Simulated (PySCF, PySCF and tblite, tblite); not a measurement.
# C₃H₅O₃S₂−: a path driven as rotation about a bond, and NMR exchange

Aim: the barrier and rate of rotation about a bond in C₃H₅O₃S₂− (`C=C(C)SS(=O)(=O)[O-]`), and what it does to NMR lines.

Programs: PySCF 2.14.0 with density-fitted response routines of our own, and tblite 0.8.0. All values are computed, except where a source is named. Atoms count from 0 throughout.

### 1 The molecule as given

13 atoms, charge -1, multiplicity 1; geometry from: force field or distance geometry start.

Bonds of the start (Å): C0–C1 1.33, C0–H8 1.09, C0–H9 1.10, C1–C2 1.51, C1–S3 1.75, C2–H10 1.10, C2–H11 1.08, C2–H12 1.09, S3–S4 2.15, S4–O5 1.47, S4–O6 1.47, S4–O7 1.46.

### 2 GFN2-xTB relaxation, start minimum

What the job is given:

```
{"job": {"xc": "GFN2-xTB", "basis": "xTB", "kind": "relax"}, "charge": -1, "multiplicity": 1}
C     -1.803900     1.126400     0.558200
C     -0.802200     0.424200     0.027800
C     -0.783700    -1.085400     0.077200
S      0.491200     1.287700    -0.778300
S      2.244500     0.090700    -0.462600
O      1.971700    -1.101800    -1.269100
O      3.302400     0.959200    -0.991700
O      2.271500    -0.107600     0.979300
H     -1.824900     2.210600     0.520300
H     -2.648200     0.638300     1.057200
H     -1.747200    -1.477500     0.448700
H     -0.013300    -1.467900     0.735100
H     -0.662200    -1.496400    -0.919700
```

Command:

```console
OMP_NUM_THREADS=1 python ens_run.py task.json out
```

One launch serves the whole session.

Standard output:

```text
step      E/eV     max force
  0    -759.65667    0.923
  1    -759.68980    0.420
  2    -759.70140    0.309
  3    -759.71066    0.236
  4    -759.72338    0.283
  5    -759.72940    0.199
  6    -759.73685    0.278
  7    -759.74585    0.353
  8    -759.75838    0.339
  9    -759.76947    0.332
 10    -759.77902    0.292
 11    -759.78959    0.319
 12    -759.80209    0.380
 13    -759.81319    0.232
 14    -759.81975    0.184
 15    -759.82396    0.175
 16    -759.82785    0.209
 17    -759.83153    0.160
 18    -759.83458    0.150
 19    -759.83671    0.102
 20    -759.83816    0.138
 21    -759.83942    0.110
 22    -759.84053    0.093
 23    -759.84129    0.086
 24    -759.84175    0.063
 25    -759.84207    0.048
 26    -759.84237    0.053
 27    -759.84271    0.054
 28    -759.84301    0.055
 29    -759.84320    0.037
 30    -759.84331    0.035
 31    -759.84338    0.025
 32    -759.84344    0.021
 33    -759.84348    0.016
 34    -759.84351    0.019
 35    -759.84354    0.020
 36    -759.84359    0.023
 37    -759.84365    0.027
 38    -759.84371    0.020
 39    -759.84374    0.015
 40    -759.84377    0.014
 41    -759.84380    0.019
 42    -759.84383    0.020
 43    -759.84387    0.015
 44    -759.84389    0.012
 45    -759.84390    0.011
 46    -759.84392    0.009
 47    -759.84393    0.010
 48    -759.84395    0.012
 49    -759.84396    0.012
 50    -759.84398    0.012
 51    -759.84400    0.009
 52    -759.84401    0.011
 53    -759.84403    0.010
 54    -759.84404    0.011
 55    -759.84405    0.010
 56    -759.84407    0.012
 57    -759.84409    0.016
 58    -759.84412    0.017
 59    -759.84414    0.015
 60    -759.84416    0.013
 61    -759.84418    0.016
 62    -759.84421    0.020
 63    -759.84423    0.016
 64    -759.84425    0.013
 65    -759.84427    0.013
 66    -759.84429    0.016
 67    -759.84431    0.017
 68    -759.84434    0.015
 69    -759.84436    0.013
 70    -759.84438    0.012
 71    -759.84440    0.013
 72    -759.84441    0.015
 73    -759.84442    0.007
 74    -759.84443    0.007
 75    -759.84443    0.007
 76    -759.84444    0.009
 77    -759.84445    0.010
 78    -759.84446    0.006
 79    -759.84447    0.007
 80    -759.84448    0.011
 81    -759.84450    0.019
 82    -759.84456    0.033
 83    -759.84469    0.049
 84    -759.84490    0.058
 85    -759.84515    0.061
 86    -759.84538    0.042
 87    -759.84543    0.042
 88    -759.84551    0.030
 89    -759.84557    0.019
 90    -759.84561    0.012
 91    -759.84566    0.017
 92    -759.84570    0.019
 93    -759.84577    0.020
 94    -759.84588    0.030
 95    -759.84597    0.020
 96    -759.84600    0.031
 97    -759.84605    0.022
 98    -759.84609    0.014
 99    -759.84614    0.012
100    -759.84616    0.009
101    -759.84617    0.010
102    -759.84619    0.010
103    -759.84621    0.009
104    -759.84624    0.012
105    -759.84625    0.008
106    -759.84625    0.015
107    -759.84626    0.007
108    -759.84627    0.005
109    -759.84628    0.006
110    -759.84629    0.009
111    -759.84630    0.014
112    -759.84631    0.011
113    -759.84633    0.007
114    -759.84633    0.005
115    -759.84634    0.008
116    -759.84634    0.014
117    -759.84635    0.011
118    -759.84635    0.005
119    -759.84636    0.004
120    -759.84636    0.004
121    -759.84636    0.003
```

The energy fell by 0.190 eV, and the atoms moved 0.34 Å (root mean square).

### 3 Relaxed scan, rotation

What the job is given:

```
{"job": {"xc": "GFN2-xTB", "basis": "xTB", "coordinate": [["t", [0, 1, 3, 4], 0.5], ["t", [2, 1, 3, 4], 0.5]], "kind": "drive"}, "charge": -1, "multiplicity": 1}
C     -1.943147     1.118459     0.442696
C     -0.800695     0.512233     0.130094
C     -0.597670    -0.957574     0.229059
S      0.575391     1.455509    -0.443232
S      2.104591    -0.053198    -0.551613
O      1.643334    -0.994260    -1.557851
O      3.243045     0.744886    -0.958671
O      2.203260    -0.592886     0.794702
H     -2.054950     2.184426     0.361883
H     -2.796445     0.556198     0.786501
H     -1.510208    -1.448589     0.567534
H      0.220076    -1.167673     0.917656
H     -0.290971    -1.357045    -0.736486
```

Standard output:

```text
point  coordinate     E/eV
  0     99.000     -759.84509
  1    114.000     -759.84302
  2    129.000     -759.83994
  3    144.100     -759.84117
  4    158.800     -759.84661
  5    173.800     -759.80836
  6    189.200     -759.81231
  7    203.900     -759.80668
  8    219.200     -759.80928
  9    234.100     -759.82061
 10    248.900     -759.81165
 11    264.000     -759.79638
```

Hardware: 1 thread of Intel Xeon at 2.50GHz, shared host.

The highest point is number 11, 1.1 kcal/mol above the first.

### 4 Nudged elastic band, leg 1

The job, as its differences from that of step 3:

```diff
@@ -1,2 +1,2 @@
-{"job": {"xc": "GFN2-xTB", "basis": "xTB", "coordinate": [["t", [0, 1, 3, 4], 0.5], ["t", [2, 1, 3, 4], 0.5]], "kind": "drive"}, "charge": -1, "multiplicity": 1}
+{"job": {"xc": "GFN2-xTB", "basis": "xTB", "kind": "neb"}, "charge": -1, "multiplicity": 1}
 C     -1.943147     1.118459     0.442696
```

Standard output:

```text
image   E - E0 / eV
  0       0.0000
  1       0.0018
  2       0.0048
  3       0.0080
  4       0.0077
  5       0.0040
  6      -0.0052
```

Hardware: 1 thread of Intel Xeon at 2.50GHz, shared host.

The highest point is number 3, 0.2 kcal/mol above the first.

### 5 Saddle search, leg 1

What the job is given:

```
{"job": {"xc": "GFN2-xTB", "basis": "xTB", "kind": "saddle"}, "charge": -1, "multiplicity": 1}
C     -1.860736     1.067319     0.108388
C     -0.696361     0.477057     0.348282
C     -0.537266    -0.986343     0.577369
S      0.789703     1.423992     0.424857
S      1.969258     0.021771    -0.697414
O      1.091353    -0.390082    -1.780191
O      3.090958     0.842699    -1.107336
O      2.312718    -1.032052     0.240217
H     -1.929632     2.126620    -0.063151
H     -2.780196     0.503281     0.085340
H     -1.505327    -1.453024     0.764016
H      0.138248    -1.176604     1.409387
H     -0.082720    -1.424632    -0.309763
```

Standard output:

```text
step      E/eV     max force
  0    -759.83834   0.0515
  1    -759.83977   0.1352
  2    -759.83930   0.0365
  3    -759.84022   0.0608
  4    -759.84019   0.0548
  5    -759.83941   0.0762
  6    -759.83958   0.0693
  7    -759.83970   0.0149
  8    -759.83974   0.0046
  9    -759.83974   0.0037
lowest wavenumbers (cm-1): -41.5 105.0 121.8 191.2 250.8 260.0
```

Point group C1; 1 imaginary mode, 42i cm⁻¹, carried by C0, S3, C2, H12. Steps downhill from it reached both ends.

### 6 Nudged elastic band, leg 2

What the job is given:

```
{"job": {"xc": "GFN2-xTB", "basis": "xTB", "kind": "neb"}, "charge": -1, "multiplicity": 1}
C     -1.693243     1.047691     0.001957
C     -0.609603     0.414241     0.422746
C     -0.541939    -1.035856     0.752577
S      0.902572     1.295185     0.682499
S      1.833231     0.107852    -0.839024
O      0.769179    -0.104036    -1.801992
O      2.914287     0.954808    -1.300896
O      2.277409    -1.101359    -0.161552
H     -1.680961     2.101313    -0.212031
H     -2.619379     0.521591    -0.168683
H     -1.437596    -1.553668     0.412664
H     -0.438683    -1.160821     1.832331
H      0.338089    -1.469862     0.280671
```

Standard output:

```text
image   E - E0 / eV
  0       0.0000
  1       0.0143
  2       0.0349
  3       0.0494
  4       0.0580
  5       0.0428
  6       0.0360
```

The highest point is number 4, 1.3 kcal/mol above the first.

### 7 Saddle search, leg 2

What the job is given:

```
{"job": {"xc": "GFN2-xTB", "basis": "xTB", "kind": "saddle"}, "charge": -1, "multiplicity": 1}
C     -1.446723     0.840353    -0.212337
C     -0.529208     0.252356     0.532601
C     -0.622494    -1.125927     1.094647
S      0.975814     1.120418     0.877286
S      1.699761     0.380955    -0.997057
O      0.717983     0.796732    -1.979971
O      2.991486     1.026549    -1.135608
O      1.762330    -1.054641    -0.775356
H     -1.296930     1.831956    -0.598769
H     -2.353231     0.332056    -0.502423
H     -1.584138    -1.576834     0.851474
H     -0.496010    -1.096920     2.176914
H      0.181357    -1.727053     0.668598
```

Standard output:

```text
step      E/eV     max force
  0    -759.79352   0.0450
  1    -759.80216   0.0470
  2    -759.80355   0.0428
  3    -759.80365   0.0184
  4    -759.80366   0.0024
lowest wavenumbers (cm-1): -46.7 99.9 157.3 210.6 242.0 257.8
```

Point group C1; 1 imaginary mode, 47i cm⁻¹, carried by C0, O7, C2, O5. Steps downhill from it reached both ends.

### 8 Nudged elastic band, leg 3

What the job is given:

```
{"job": {"xc": "GFN2-xTB", "basis": "xTB", "kind": "neb"}, "charge": -1, "multiplicity": 1}
C     -1.391540     0.713590    -0.309229
C     -0.510421     0.206500     0.532679
C     -0.615628    -1.126916     1.195063
S      0.973834     1.098921     0.903452
S      1.647973     0.491766    -1.033236
O      0.868409     1.293388    -1.956356
O      3.063359     0.809294    -1.014258
O      1.354949    -0.931006    -1.061567
H     -1.238396     1.667482    -0.779163
H     -2.271019     0.158282    -0.598515
H     -1.595349    -1.572120     1.027559
H     -0.429355    -1.030435     2.263814
H      0.150706    -1.771840     0.765355
```

Standard output:

```text
image   E - E0 / eV
  0       0.0000
  1       0.0051
  2       0.0096
  3       0.0130
  4       0.0075
  5      -0.0011
  6      -0.0060
```

Hardware: 1 thread of Intel Xeon at 2.50GHz, shared host.

The highest point is number 3, 0.3 kcal/mol above the first.

### 9 Saddle search, leg 3

What the job is given:

```
{"job": {"xc": "GFN2-xTB", "basis": "xTB", "kind": "saddle"}, "charge": -1, "multiplicity": 1}
C     -1.282907     0.582360    -0.366898
C     -0.471584     0.101722     0.558168
C     -0.715620    -1.146533     1.343990
S      1.062147     0.908057     0.915502
S      1.648747     0.638584    -1.126584
O      0.903927     1.640611    -1.867326
O      3.079407     0.875366    -1.092244
O      1.272143    -0.737341    -1.395914
H     -1.024723     1.452922    -0.940515
H     -2.191523     0.064248    -0.632560
H     -1.724102    -1.522263     1.178755
H     -0.559628    -0.959922     2.405289
H      0.003717    -1.897810     1.020337
```

Standard output:

```text
step      E/eV     max force
  0    -759.80261   0.0340
  1    -759.80449   0.0406
  2    -759.80453   0.0030
lowest wavenumbers (cm-1): -51.8 88.8 147.6 169.0 246.0 255.7
```

Point group C1; 1 imaginary mode, 52i cm⁻¹, carried by C2, C0, O7. Steps downhill from it reached both ends.

### 10 Shieldings, start: PBE0/pcSseg-1

What the job is given:

```
{"job": {"kind": "nmr", "xc": "PBE0", "basis": "pcSseg-1", "pop": false}, "charge": -1, "multiplicity": 1}
C     -1.943147     1.118459     0.442696
C     -0.800695     0.512233     0.130094
C     -0.597670    -0.957574     0.229059
S      0.575391     1.455509    -0.443232
S      2.104591    -0.053198    -0.551613
O      1.643334    -0.994260    -1.557851
O      3.243045     0.744886    -0.958671
O      2.203260    -0.592886     0.794702
H     -2.054950     2.184426     0.361883
H     -2.796445     0.556198     0.786501
H     -1.510208    -1.448589     0.567534
H      0.220076    -1.167673     0.917656
H     -0.290971    -1.357045    -0.736486
```

Standard output:

```text
coarse grid: 12864 points
cycle   1  E = -1138.2716825206  dE =  1.941e+00  |g| = 1.311e+00  |ddm| = 3.805e+00
cycle   2  E = -1137.7169483571  dE =  5.547e-01  |g| = 2.185e+00  |ddm| = 2.737e+00
cycle   3  E = -1138.5713748704  dE = -8.544e-01  |g| = 1.928e-01  |ddm| = 1.953e+00
cycle   4  E = -1138.5804777490  dE = -9.103e-03  |g| = 6.788e-02  |ddm| = 3.166e-01
cycle   5  E = -1138.5813121894  dE = -8.344e-04  |g| = 3.733e-02  |ddm| = 8.997e-02
cycle   6  E = -1138.5816412542  dE = -3.291e-04  |g| = 5.623e-03  |ddm| = 3.294e-02
cycle   7  E = -1138.5816464747  dE = -5.220e-06  |g| = 2.601e-03  |ddm| = 6.606e-03
final grid: 117600 points
cycle   8  E = -1138.6644739172  dE = -3.048e-05  |g| = 1.133e-02  |ddm| = 3.321e-02
cycle   9  E = -1138.6644470728  dE =  2.684e-05  |g| = 1.593e-02  |ddm| = 2.286e-02
cycle  10  E = -1138.6644986727  dE = -5.160e-05  |g| = 2.135e-03  |ddm| = 1.462e-02
cycle  11  E = -1138.6644994977  dE = -8.250e-07  |g| = 4.692e-04  |ddm| = 2.037e-03
cycle  12  E = -1138.6644995503  dE = -5.262e-08  |g| = 1.329e-04  |ddm| = 6.896e-04
cycle  13  E = -1138.6644995535  dE = -3.159e-09  |g| = 5.132e-05  |ddm| = 1.472e-04
cycle  14  E = -1138.6644995540  dE = -4.939e-10  |g| = 1.740e-05  |ddm| = 5.484e-05
converged SCF energy = -1138.6644995540

GIAO shielding tensors (ppm)
atom      isotropic    diamagn.    paramagn.     s11        s22        s33       span
  0 C       89.932     252.373    -162.441     -7.108    131.174    145.730    152.838
  1 C       21.364     262.640    -241.276    -88.477      9.313    143.256    231.732
  2 C      161.915     250.521     -88.606    150.287    153.405    182.053     31.767
  3 S      224.945    1058.498    -833.553    -39.801    292.239    422.397    462.198
  4 S      158.309    1050.010    -891.701     56.522    205.938    212.468    155.946
  5 O       23.108     404.524    -381.415    -91.942     34.536    126.732    218.674
  6 O       51.560     398.030    -346.471    -30.398     50.663    134.413    164.811
  7 O       23.007     404.724    -381.717    -89.987     30.275    128.732    218.719
  8 H       27.559      32.016      -4.457     24.661     25.200     32.818      8.157
  9 H       27.135      32.175      -5.040     23.619     25.681     32.104      8.484
 10 H       30.619      32.247      -1.628     26.610     29.629     35.618      9.008
 11 H       26.911      31.557      -4.646     20.034     27.234     33.465     13.431
 12 H       27.438      31.610      -4.171     20.924     28.323     33.068     12.144
```

It took 80 s on 1 thread of Intel Xeon at 2.50GHz, shared host; peak memory 0.8 GiB.

This run: HOMO -2.30 eV, LUMO 3.97 eV.

### 11 Shieldings, saddle of leg 2: PBE0/pcSseg-1

What the job is given:

```
{"job": {"kind": "nmr", "xc": "PBE0", "basis": "pcSseg-1", "pop": false}, "charge": -1, "multiplicity": 1}
C     -1.510183     0.860007    -0.191494
C     -0.554501     0.285880     0.516322
C     -0.589893    -1.103148     1.053534
S      0.948264     1.162985     0.850388
S      1.717532     0.337095    -0.968123
O      0.775046     0.764178    -1.983679
O      3.032725     0.939630    -1.072702
O      1.738964    -1.097861    -0.729815
H     -1.405384     1.859708    -0.571784
H     -2.413516     0.329265    -0.450534
H     -1.540514    -1.587167     0.833865
H     -0.421523    -1.092182     2.130271
H      0.222983    -1.658389     0.583751
```

Standard output:

```text
coarse grid: 12864 points
cycle   1  E = -1138.2641766233  dE =  1.953e+00  |g| = 1.310e+00  |ddm| = 3.788e+00
cycle   2  E = -1137.7318136539  dE =  5.324e-01  |g| = 2.157e+00  |ddm| = 2.570e+00
cycle   3  E = -1138.5648812073  dE = -8.331e-01  |g| = 1.925e-01  |ddm| = 1.782e+00
cycle   4  E = -1138.5735548572  dE = -8.674e-03  |g| = 7.499e-02  |ddm| = 3.118e-01
cycle   5  E = -1138.5745062216  dE = -9.514e-04  |g| = 4.301e-02  |ddm| = 9.947e-02
cycle   6  E = -1138.5749315821  dE = -4.254e-04  |g| = 5.509e-03  |ddm| = 3.864e-02
cycle   7  E = -1138.5749352315  dE = -3.649e-06  |g| = 3.385e-03  |ddm| = 6.681e-03
cycle   8  E = -1138.5749374338  dE = -2.202e-06  |g| = 5.414e-04  |ddm| = 2.894e-03
final grid: 117600 points
cycle   9  E = -1138.6578500514  dE = -3.032e-05  |g| = 1.040e-02  |ddm| = 2.833e-02
cycle  10  E = -1138.6578347197  dE =  1.533e-05  |g| = 1.324e-02  |ddm| = 2.174e-02
cycle  11  E = -1138.6578718026  dE = -3.708e-05  |g| = 1.782e-03  |ddm| = 1.396e-02
cycle  12  E = -1138.6578724090  dE = -6.064e-07  |g| = 4.242e-04  |ddm| = 1.897e-03
cycle  13  E = -1138.6578724486  dE = -3.962e-08  |g| = 1.261e-04  |ddm| = 4.900e-04
cycle  14  E = -1138.6578724516  dE = -3.010e-09  |g| = 5.208e-05  |ddm| = 1.427e-04
cycle  15  E = -1138.6578724522  dE = -5.271e-10  |g| = 1.445e-05  |ddm| = 5.645e-05
converged SCF energy = -1138.6578724522

GIAO shielding tensors (ppm)
atom      isotropic    diamagn.    paramagn.     s11        s22        s33       span
  0 C       56.604     253.887    -197.283    -49.368     83.089    136.091    185.459
  1 C       29.692     263.369    -233.678    -86.246     29.801    145.520    231.766
  2 C      156.352     247.926     -91.574    134.346    148.944    185.765     51.418
  3 S      251.719    1059.320    -807.602    -23.731    275.898    502.988    526.719
  4 S      161.291    1049.929    -888.638     58.929    206.363    218.582    159.653
  5 O       52.905     404.194    -351.289    -67.594     83.779    142.529    210.123
  6 O       77.001     398.047    -321.046      3.000     83.324    144.680    141.681
  7 O       37.603     404.496    -366.893    -69.449     54.936    127.323    196.773
  8 H       26.167      32.296      -6.129     21.843     25.121     31.537      9.694
  9 H       26.111      32.591      -6.480     22.823     25.422     30.088      7.265
 10 H       30.267      31.584      -1.317     26.253     28.917     35.630      9.377
 11 H       30.134      30.224      -0.090     26.301     28.543     35.559      9.259
 12 H       26.625      30.208      -3.583     20.173     27.534     32.168     11.996
```

Wall time 1.7 min (1 thread of Intel Xeon at 2.50GHz, shared host); peak memory 0.82 GiB.

Key values: HOMO -2.50 eV, LUMO 3.64 eV.

The fields below are evaluated on a grid from the run's orbitals.

Frontier orbitals at PBE0/pcSseg-1, with the share of their density that lies nearest to each atom:

| orbital | energy (eV) | lies on |
| --- | --- | --- |
| HOMO | -2.50 | S3 61 %; O7 12 %; O5 10 % |
| LUMO | 3.64 | C0, C1 about 22 % each; S3, S4 about 13 % each; H8, H9 about 7 % each |

ELF in a plane through or near 5 of the atoms.

Values, 10 rows by 14 columns:
```
0.00 0.00 0.00 0.00 0.00 0.00 0.00 0.00 0.00 0.00 0.00 0.00 0.00 0.00
0.00 0.00 0.00 0.00 0.00 0.00 0.00 0.00 0.00 0.00 0.00 0.00 0.00 0.00
0.00 0.00 0.00 0.00 0.04 0.04 0.00 0.33 0.08 0.20 0.03 0.00 0.00 0.00
0.00 0.00 0.00 0.09 0.75 0.83 0.14 0.43 0.80 1.00 0.81 0.00 0.00 0.00
0.00 0.00 0.14 0.05 0.67 0.71 0.21 0.67 0.46 0.61 0.06 0.00 0.00 0.00
0.00 0.01 0.49 0.47 0.26 0.34 0.11 0.17 0.27 0.89 0.84 0.01 0.00 0.00
0.00 0.00 0.18 0.07 0.48 0.30 0.67 0.83 0.79 0.98 0.97 0.04 0.00 0.00
0.00 0.00 0.00 0.00 0.51 0.73 0.22 0.83 0.80 0.08 0.04 0.00 0.00 0.00
0.00 0.00 0.00 0.00 0.00 0.01 0.00 0.00 0.01 0.00 0.00 0.00 0.00 0.00
0.00 0.00 0.00 0.00 0.00 0.00 0.00 0.00 0.00 0.00 0.00 0.00 0.00 0.00
```
The map spans 11.8 Å across and 9.9 Å up, centred on the molecule. Atoms in the plane (x, y in Å): O5 (-1.7, 1.1), O7 (-1.5, -1.3), H9 (1.8, 1.6), H10 (2.1, -0.8), H12 (0.5, -1.6).

On the surface of density 0.002 e/bohr³ the electrostatic potential runs from -5.60 V near O6 to -2.28 V near H9.

(Continued in part 2 of 3.)
